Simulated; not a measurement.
HfIn4SiO6: the effect of Hubbard term

Crystal: HfIn4SiO6.

```
Hf In Si O
1.0
     2.41414   -8.12134   -0.00008
     2.41414    8.12134   -0.00008
    -0.99593    0.00000    4.72934
Hf In Si O
1 4 1 6
Direct
  0.00000 0.00000 0.00000
  0.66331 0.33669 0.00000
  0.16209 0.83791 0.50000
  0.33669 0.66331 0.00000
  0.83791 0.16209 0.50000
  0.50000 0.50000 0.50000
  0.73030 0.73030 0.27048
  0.26970 0.26970 0.72952
  0.19567 0.35702 0.27610
  0.64298 0.80433 0.72390
  0.80433 0.64298 0.72390
  0.35702 0.19567 0.27610
```

The cell was built by a generator and needn't be a form met in nature.

Alike in all runs:

* Program: an electronic-structure code
* Task: projected density of states
* Functional: PBE
* Potentials or basis: built-in PAW
* Cutoff: 420 eV (not typed: the program's choice for these potentials)
* k mesh: 6 × 6 × 6
* Occupations: fermi-dirac, width 0.05 eV
* Spin: no spin polarisation
* Hubbard projectors: ortho-atomic (the default)
* Double counting: fll (the default)

```tsv
Hubbard term	pressure (GPa)	largest force (eV/Å)
Hf d U = 2 eV	?	?
Hf d U = 4 eV	0.9	0.36
Hf d U = 6 eV	1.5	0.58
Hf d U = 8 eV	2.1	0.82
```

**Question.** What does the run with Hubbard term Hf d U = 2 eV give?

**Answer.** Pressure 0.5 GPa; largest force 0.16 eV/Å.

Worked out: A straight line through the other rows of the pressure, of slope 0.3 GPa per eV, extrapolates to 0.3 GPa, against the run's 0.5. A straight line through the other rows of the largest force, of slope 0.115 eV/Å per eV, extrapolates to 0.13 eV/Å, against the run's 0.16.

Caveats: U without spin polarisation on a metal has little footing; the density of states is complete only up to the lowest level of the last band computed.

Cost: 4 timed runs behind this (inputs of 12 atoms) took 47 to 50 s of wall time each, on 8 threads of Arm Neoverse V1. Launch command: `dft run input.yaml --threads 8 --pin off --max-ram 20480MiB --backend cpu --events-out ev --progress --plain --runs-dir out`. The hosts were shared, so the times are rough. The program was a development build.
